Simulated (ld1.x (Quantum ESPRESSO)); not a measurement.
# A TM potential for Cs, from input to tests

Aim: build the potential from the settings below, then test how well it stands in for the atom: other configurations, scattering, ghost states and the plane-wave cutoff that it needs.

The numbers are computed with ld1.x (Quantum ESPRESSO) 7.5 (PBE, scalar-relativistic, spin-unpolarised reference atom).

### 1 Starting point

Typed settings, in words:

```json
{
  "element": "caesium (Cs, Z = 55)",
  "type": "norm-conserving Troullier–Martins (Kleinman–Bylander form)",
  "frozen core": "[Xe]",
  "valence charge": "1",
  "reference configuration": "5d0 6s1 6p0",
  "partial waves": "6s (bound): rc 3.25 bohr; 5d (bound, empty): rc 4.20 bohr; 6p (bound, empty): rc 4.20 bohr",
  "local potential": "the p channel",
  "core correction": "not asked for"
}
```

The outer shells as boxes (Hund's rule for the drawing; the calculation is spin-unpolarised):

```
[Xe] core
5d [  ][  ][  ][  ][  ]
6s [↑ ]
6p [  ][  ][  ]
```

An earlier all-electron run gives the scale for the radii.

All-electron outer shells of the reference configuration (PBE, scalar-relativistic, ld1.x):

| shell | level (eV) | outermost node (bohr) | outermost maximum (bohr) |
| --- | --- | --- | --- |
| 5s | -26.73 | 0.82 | 1.54 |
| 5p | -13.52 | 0.89 | 1.79 |
| 6s | -2.09 | 2.11 | 4.80 |
| 6p | -0.74 | 2.61 | 6.72 |
| 5d | -0.38 | 1.06 | 3.51 |

### 2 The generation run

Cs.in reads:

```
 &input
   title='Cs', zed=55., rel=1, dft='PBE', iswitch=3,
   config='[Xe] 5d0 6s1 6p0',
   nld=3, rlderiv=4.55, eminld=-2.0, emaxld=5.0, deld=0.02
 /
 &inputp
   pseudotype=2, tm=.true., lloc=1,
   nlcc=.false.,
   file_pseudopw='Cs.UPF', file_wfcaegen='ae.wfc', file_wfcncgen='nc.wfc', file_beta='beta', file_chi='chi'
 /
3
6S  1  0   1.00   0.00  3.25  3.25  0.0
5D  3  2   0.00   0.00  4.20  4.20  0.0
6P  2  1   0.00   0.00  4.20  4.20  0.0
 &test
   configts(1)='5d0 6s1 6p0'
 /
```

Run with:

```console
ld1.x < Cs.in > Cs.out
```

What the program wrote to Cs.out (without the banner and most projector matrices):

```text
     Program LD1 v.7.5
     --------------------------- All-electron run ----------------------------

     Cs
     scalar relativistic calculation

     atomic number is 55.00
     dft =PBE   lsd =0 sic =0 latt =0  beta=0.20 tr2=1.0E-14
     Exchange-correlation= PBE
                           (   1   4   3   4   0   0   0)
     mesh =1251 r(mesh) = 101.25750 a.u. xmin = -7.00 dx = 0.01250
     1 Ry =  13.60569312 eV, c = 137.03599908

     n l     nl                  e(Ry)          e(Ha)          e(eV)
     1 0     1S 1( 2.00)     -2631.2632     -1315.6316    -35800.1590
     2 0     2S 1( 2.00)      -412.7392      -206.3696     -5615.6028
     2 1     2P 1( 6.00)      -370.2338      -185.1169     -5037.2869
     3 0     3S 1( 2.00)       -85.8062       -42.9031     -1167.4532
     3 1     3P 1( 6.00)       -72.1296       -36.0648      -981.3729
     4 0     4S 1( 2.00)       -16.1912        -8.0956      -220.2926
     4 1     4P 1( 6.00)       -11.8194        -5.9097      -160.8113
     3 2     3D 1(10.00)       -52.0614       -26.0307      -708.3317
     5 0     5S 1( 2.00)        -1.9647        -0.9824       -26.7316
     5 1     5P 1( 6.00)        -0.9935        -0.4968       -13.5178
     4 2     4D 1(10.00)        -5.4572        -2.7286       -74.2490
     5 2     5D 1( 0.00)        -0.0282        -0.0141        -0.3837
     6 0     6S 1( 1.00)        -0.1533        -0.0767        -2.0862
     6 1     6P 1( 0.00)        -0.0543        -0.0271        -0.7384

     final scf error:  6.5E-15 reached in  27 iterations

     Etot =  -15573.867606 Ry,   -7786.933803 Ha, -211893.263387 eV

     Ekin =   16409.340735 Ry,    8204.670368 Ha,  223260.454391 eV
     Encl =  -37688.139950 Ry,  -18844.069975 Ha, -512773.266540 eV
     Eh   =    6088.920038 Ry,    3044.460019 Ha,   82843.977482 eV
     Exc  =    -383.988428 Ry,    -191.994214 Ha,   -5224.428720 eV

     normalization and overlap integrals

     s(1S/1S) =  1.000000  <r> =   0.0261  <r2> =    0.0009  r(max) =   0.0169
     s(2S/2S) =  1.000000  <r> =   0.1121  <r2> =    0.0148  r(max) =   0.0947
     s(2P/2P) =  1.000000  <r> =   0.0982  <r2> =    0.0118  r(max) =   0.0765
     s(3S/3S) =  1.000000  <r> =   0.2990  <r2> =    0.1022  r(max) =   0.2739
     s(3P/3P) =  1.000000  <r> =   0.2970  <r2> =    0.1023  r(max) =   0.2672
     s(4S/4S) =  1.000000  <r> =   0.6947  <r2> =    0.5447  r(max) =   0.6409
     s(4P/4P) =  1.000000  <r> =   0.7394  <r2> =    0.6221  r(max) =   0.6738
     s(3D/3D) =  1.000000  <r> =   0.2736  <r2> =    0.0884  r(max) =   0.2215
     s(5S/5S) =  1.000000  <r> =   1.7413  <r2> =    3.4190  r(max) =   1.5375
     s(5P/5P) =  1.000000  <r> =   2.0872  <r2> =    4.9775  r(max) =   1.7863
     s(4D/4D) =  1.000000  <r> =   0.8366  <r2> =    0.8151  r(max) =   0.7172
     s(5D/5D) =  1.000000  <r> =   6.2222  <r2> =   50.4685  r(max) =   3.5084
     s(6S/6S) =  1.000000  <r> =   5.6889  <r2> =   36.9488  r(max) =   4.7954
     s(6P/6P) =  1.000000  <r> =   8.0986  <r2> =   75.1784  r(max) =   6.7205

     ------------------------ End of All-electron run ------------------------

     --------------------- Generating NC pseudopotential ---------------------

      Generating local pot.: lloc=1, matching radius rcloc =   4.2000

      Wfc   6S  rcut= 3.214  Using Troullier-Martins method

      Wfc   5D  rcut= 4.232  Using Troullier-Martins method

     ------------------- End of pseudopotential generation -------------------

     [... the all-electron block is printed once more ...]


     Computing logarithmic derivative in   4.53324
     Computing logarithmic derivative in   4.53324
     Computing the partial wave expansion
     R is outside the sphere for l=    0 j= 0.00
       no projector for channel:   1
     R is outside the sphere for l=    2 j= 0.00

     ---------------------- Testing the pseudopotential ----------------------

     Cs
     scalar relativistic calculation

     atomic number is 55.00   valence charge is  1.00
     dft =PBE   lsd =0 sic =0 latt =0  beta=0.20 tr2=1.0E-14
     mesh =1251 r(mesh) = 101.25750 xmin = -7.00 dx = 0.01250

     n l     nl             e AE (Ry)        e PS (Ry)    De AE-PS (Ry)
     3 2     5D   1( 0.00)       -0.02820       -0.02820       -0.00000
     1 0     6S   1( 1.00)       -0.15333       -0.15333       -0.00000
     2 1     6P   1( 0.00)       -0.05427       -0.05430        0.00003

     eps = 2.1E-16  iter =  4

     Etot =  -15573.867606 Ry,   -7786.933803 Ha, -211893.263387 eV
     Etotps =    -0.266860 Ry,      -0.133430 Ha,      -3.630814 eV

     Ekin =       0.103669 Ry,       0.051834 Ha,       1.410487 eV
     Encl =      -0.315923 Ry,      -0.157961 Ha,      -4.298346 eV
     Ehrt =       0.158632 Ry,       0.079316 Ha,       2.158295 eV
     Ecxc =      -0.155524 Ry,      -0.077762 Ha,      -2.116007 eV
     Epseu=      -0.057714 Ry,      -0.028857 Ha,      -0.785243 eV

     ---------------------- End of pseudopotential test ----------------------
```

Wall time 1.5 s (1 thread, shared host). (Generation and the later configuration tests together.)

All-electron and pseudo partial waves u(r) = r·R(r), from the program's wave files:

| r (bohr) | 6p AE | 6p PS | 6s AE | 6s PS |
| --- | --- | --- | --- | --- |
| 0.210 | -0.0524 | 0.0033 | -0.0816 | 0.0424 |
| 0.420 | 0.0439 | 0.0125 | 0.0765 | 0.0795 |
| 0.630 | 0.0756 | 0.0263 | 0.1041 | 0.1071 |
| 0.840 | 0.0134 | 0.0423 | -0.0231 | 0.1229 |
| 1.050 | -0.0627 | 0.0581 | -0.1428 | 0.1274 |
| 1.260 | -0.1162 | 0.0716 | -0.1993 | 0.1243 |
| 1.470 | -0.1408 | 0.0816 | -0.1958 | 0.1182 |
| 1.680 | -0.1410 | 0.0879 | -0.1507 | 0.1138 |
| 1.890 | -0.1232 | 0.0914 | -0.0820 | 0.1149 |
| 2.100 | -0.0936 | 0.0934 | -0.0036 | 0.1243 |
| 2.310 | -0.0572 | 0.0955 | 0.0755 | 0.1447 |
| 2.520 | -0.0176 | 0.0991 | 0.1497 | 0.1780 |
| 2.730 | 0.0229 | 0.1054 | 0.2162 | 0.2232 |
| 2.940 | 0.0626 | 0.1157 | 0.2737 | 0.2743 |
| 3.150 | 0.1007 | 0.1306 | 0.3222 | 0.3222 |
| 3.360 | 0.1365 | 0.1504 | 0.3621 | 0.3621 |
| 3.570 | 0.1698 | 0.1746 | 0.3941 | 0.3941 |
| 3.780 | 0.2005 | 0.2015 | 0.4189 | 0.4189 |
| 3.990 | 0.2286 | 0.2286 | 0.4374 | 0.4374 |
| 4.200 | 0.2540 | 0.2540 | 0.4505 | 0.4505 |
| 4.410 | 0.2770 | 0.2770 | 0.4588 | 0.4588 |
| 4.620 | 0.2977 | 0.2977 | 0.4633 | 0.4633 |
| 4.830 | 0.3160 | 0.3160 | 0.4642 | 0.4642 |
| 5.040 | 0.3322 | 0.3322 | 0.4622 | 0.4622 |
| 5.250 | 0.3462 | 0.3462 | 0.4576 | 0.4576 |
| 5.460 | 0.3579 | 0.3579 | 0.4506 | 0.4506 |

### 3 Configuration tests

Cs.test.in reads:

```
 &input
   title='Cs', zed=55., rel=1, dft='PBE', iswitch=2,
   config='[Xe] 5d0 6s1 6p0'
 /
 &test
   file_pseudo='Cs.UPF', nconf=5,
   configts(1)='5d0 6s1 6p0',
   configts(2)='5d0 6s0.5 6p0',
   configts(3)='5d0 6s0 6p1',
   configts(4)='5d1 6s0 6p0',
   configts(5)='5d0.5 6s0.5 6p0'
 /
```

Run with:

```console
ld1.x < Cs.test.in > Cs.test.out
```

Cs.test.out, the pseudopotential blocks:

```text
     ---------------------- Testing the pseudopotential ----------------------

     Cs
     scalar relativistic calculation

     atomic number is 55.00   valence charge is  1.00
     dft =PBE   lsd =0 sic =0 latt =0  beta=0.20 tr2=1.0E-14
     mesh =1251 r(mesh) = 101.25750 xmin = -7.00 dx = 0.01250

     n l     nl             e AE (Ry)        e PS (Ry)    De AE-PS (Ry)
     3 2     5D   1( 0.00)       -0.02820       -0.02820       -0.00000
     1 0     6S   1( 1.00)       -0.15333       -0.15333       -0.00000
     2 1     6P   1( 0.00)       -0.05427       -0.05430        0.00003

     eps = 5.9E-15  iter =  3

     Etot =  -15573.867606 Ry,   -7786.933803 Ha, -211893.263388 eV
     Etotps =    -0.266860 Ry,      -0.133430 Ha,      -3.630814 eV

     Ekin =       0.103669 Ry,       0.051834 Ha,       1.410487 eV
     Encl =      -0.315923 Ry,      -0.157961 Ha,      -4.298346 eV
     Ehrt =       0.158632 Ry,       0.079316 Ha,       2.158295 eV
     Ecxc =      -0.155524 Ry,      -0.077762 Ha,      -2.116007 eV
     Epseu=      -0.057714 Ry,      -0.028857 Ha,      -0.785243 eV

     ---------------------- End of pseudopotential test ----------------------

     ---------------------- Testing the pseudopotential ----------------------

     Cs
     [...]
     n l     nl             e AE (Ry)        e PS (Ry)    De AE-PS (Ry)
     3 2     5D   1( 0.00)       -0.16437       -0.15519       -0.00917  !
     1 0     6S   1( 0.50)       -0.28179       -0.27425       -0.00754  !
     2 1     6P   1( 0.00)       -0.15685       -0.15507       -0.00178

     eps = 8.6E-15  iter = 18

     Etot =  -15573.759516 Ry,   -7786.879758 Ha, -211891.792741 eV
     Etotps =    -0.159860 Ry,      -0.079930 Ha,      -2.175008 eV
     dEtot_ae =       0.108090 Ry
     dEtot_ps =       0.107000 Ry,   Delta E=       0.001091 Ry

     [...]
     ---------------------- End of pseudopotential test ----------------------

     ---------------------- Testing the pseudopotential ----------------------

     Cs
     [...]
     n l     nl             e AE (Ry)        e PS (Ry)    De AE-PS (Ry)
     3 2     5D   1( 0.00)       -0.08136       -0.06160       -0.01976  !
     1 0     6S   1( 0.00)       -0.19841       -0.17856       -0.01985  !
     2 1     6P   1( 1.00)       -0.09521       -0.09327       -0.00194

     eps = 7.3E-15  iter = 23

     Etot =  -15573.766826 Ry,   -7786.883413 Ha, -211891.892202 eV
     Etotps =    -0.172371 Ry,      -0.086185 Ha,      -2.345221 eV
     dEtot_ae =       0.100780 Ry
     dEtot_ps =       0.094489 Ry,   Delta E=       0.006291 Ry

     [...]
     ---------------------- End of pseudopotential test ----------------------

     ---------------------- Testing the pseudopotential ----------------------

     Cs
     [...]
     n l     nl             e AE (Ry)        e PS (Ry)    De AE-PS (Ry)
     3 2     5D   1( 1.00)       -0.04236       -0.03794       -0.00442
     1 0     6S   1( 0.00)       -0.16297       -0.13310       -0.02987  !
     2 1     6P   1( 0.00)       -0.06929       -0.05085       -0.01844  !

     eps = 1.8E-15  iter = 15

     Etot =  -15573.744747 Ry,   -7786.872374 Ha, -211891.591804 eV
     Etotps =    -0.158688 Ry,      -0.079344 Ha,      -2.159059 eV
     dEtot_ae =       0.122859 Ry
     dEtot_ps =       0.108172 Ry,   Delta E=       0.014687 Ry

     [...]
     ---------------------- End of pseudopotential test ----------------------

     ---------------------- Testing the pseudopotential ----------------------

     Cs
     [...]
     n l     nl             e AE (Ry)        e PS (Ry)    De AE-PS (Ry)
     3 2     5D   1( 0.50)       -0.03437       -0.03943        0.00506  !
     1 0     6S   1( 0.50)       -0.15736       -0.14698       -0.01039  !
     2 1     6P   1( 0.00)       -0.06101       -0.01830       -0.04271  !

     eps = 7.9E-15  iter = 16

     Etot =  -15573.805662 Ry,   -7786.902831 Ha, -211892.420588 eV
     Etotps =    -0.209201 Ry,      -0.104600 Ha,      -2.846324 eV
     dEtot_ae =       0.061945 Ry
     dEtot_ps =       0.057659 Ry,   Delta E=       0.004286 Ry

     [...]
     ---------------------- End of pseudopotential test ----------------------
```

Excitation and ionisation energies from 5d0 6s1 6p0, with the error of the potential.

| valence configuration | charge | ΔE all-electron (eV) | error AE − PS (meV) |
| --- | --- | --- | --- |
| 5d0 6s0.5 6p0 | +0.5 | 1.471 | +15 |
| 5d0 6s0 6p1 | 0 | 1.371 | +86 |
| 5d1 6s0 6p0 | 0 | 1.672 | +200 |
| 5d0.5 6s0.5 6p0 | 0 | 0.843 | +58 |

### 4 Does it scatter like the atom?

Taken from the files of the generation run. The phase is arctan(r·u′/u) with u = r·R, unwrapped, with energies in Ry. A pole is an energy at which the radial function vanishes at the test radius. The pseudo phase is shifted by a multiple of π to meet the all-electron one at the reference energy. Levels narrower than the energy grid can be missing from the poles. The last column is the largest difference on the grid between −1 and +1 Ry.

| channel | radius (bohr) | reference (Ry) | poles AE | poles PS | window around the reference with phases within 0.05 rad (Ry) | largest difference near zero (rad) |
| --- | --- | --- | --- | --- | --- | --- |
| s | 4.53 | -0.15 | -1.96, 0.71, 3.84 | 0.88, 2.27 | -1.9 to 1.0 | 0.045 |
| p | 4.53 | -0.05 | -0.96, 1.30, 4.59 | 0.43, 2.17, 4.90 | -0.7 to 0.1 | 2.065 |
| d | 4.53 | -0.03 | 0.31, 2.45 | 0.35, 3.35 | below 0.5 | 0.195 |

Phases (rad) along the scan:

| E (Ry) | p AE | p PS | s AE | s PS |
| --- | --- | --- | --- | --- |
| -2.00 | 1.402 | -1.732 | 1.346 | -1.727 |
| -1.52 | 1.367 | -1.757 | -1.769 | -1.762 |
| -1.04 | 0.874 | -1.795 | -1.830 | -1.821 |
| -0.56 | -1.841 | -1.869 | -1.992 | -1.983 |
| -0.08 | -2.109 | -2.109 | -3.432 | -3.428 |
| 0.40 | -3.952 | -4.617 | -4.589 | -4.561 |
| 0.88 | -4.587 | -6.652 | -4.757 | -4.713 |
| 1.36 | -4.726 | -7.644 | -4.881 | -4.793 |
| 1.84 | -4.821 | -7.796 | -5.214 | -4.949 |
| 2.32 | -4.990 | -7.877 | -7.301 | -7.882 |
| 2.80 | -6.428 | -7.969 | -7.698 | -8.013 |
| 3.28 | -7.622 | -8.332 | -7.795 | -8.177 |
| 3.76 | -7.764 | -10.722 | -7.847 | -8.894 |
| 4.24 | -7.823 | -10.916 | -7.888 | -10.493 |
| 4.72 | -7.864 | -10.979 | -7.935 | -10.784 |

### 5 Cutoff and ghost test in a Bessel basis

A separate test, outside the generator: the pseudo-atom's Hamiltonian at the reference potential is diagonalised in spherical Bessel functions j_l(qr) that vanish at 20 bohr, with q² up to the cutoff.

All-electron valence levels (Ry): 6s -0.1533, 5d -0.0282, 6p -0.0543. The lowest levels of each channel (Ry) by cutoff; the last column sums, over occupied levels, occupation times the distance from the level at 400 Ry. A positive value at high cutoff is not a bound level.

```csv
cutoff (Ry),s #1,s #2,d #1,p #1,f #1,Σ f·Δε (mRy)
6,-2.6025,-0.1505,-0.0249,-0.0535,0.0756,2.8
8,-2.6626,-0.1529,-0.0276,-0.0536,0.0756,0.5
10,-2.6667,-0.1529,-0.0277,-0.0536,0.0756,0.4
12,-2.6838,-0.1530,-0.0277,-0.0536,0.0756,0.3
400,-2.7100,-0.1533,-0.0277,-0.0536,0.0756,0.0
```

The sum stays within 10 mRy from 6 Ry or less and within 1 mRy from 8 Ry. The sum leaves out empty levels, which can need more. Ghost test: ghost state, bound below the all-electron valence or empty levels of the same l: s at -36.9 eV.

### 6 Results

| quantity | value |
| --- | --- |
| cutoffs for 10 and 1 mRy, occupied levels | 6 Ry or less and 8 Ry |
| bound ghosts | s at -36.87 eV |
| largest test error (AE − PS) | +200 meV, for 5d1 6s0 6p0 |
| largest phase difference near zero energy, channels read | 2.065 rad |

What this shows: It has a bound ghost (s), a state that the atom doesn't have, and that rules the file out. The worst unpolarised test, 5d1 6s0 6p0, is off by 200 meV on 1.7 eV; by total energies transferability rates as poor. It counts as soft on the atom at that tolerance, with 6 Ry or less needed at the looser tolerance. Near zero energy the largest phase difference among the channels read is 2.06 rad, in the p channel. All of this concerns the isolated atom, not yet a solid.
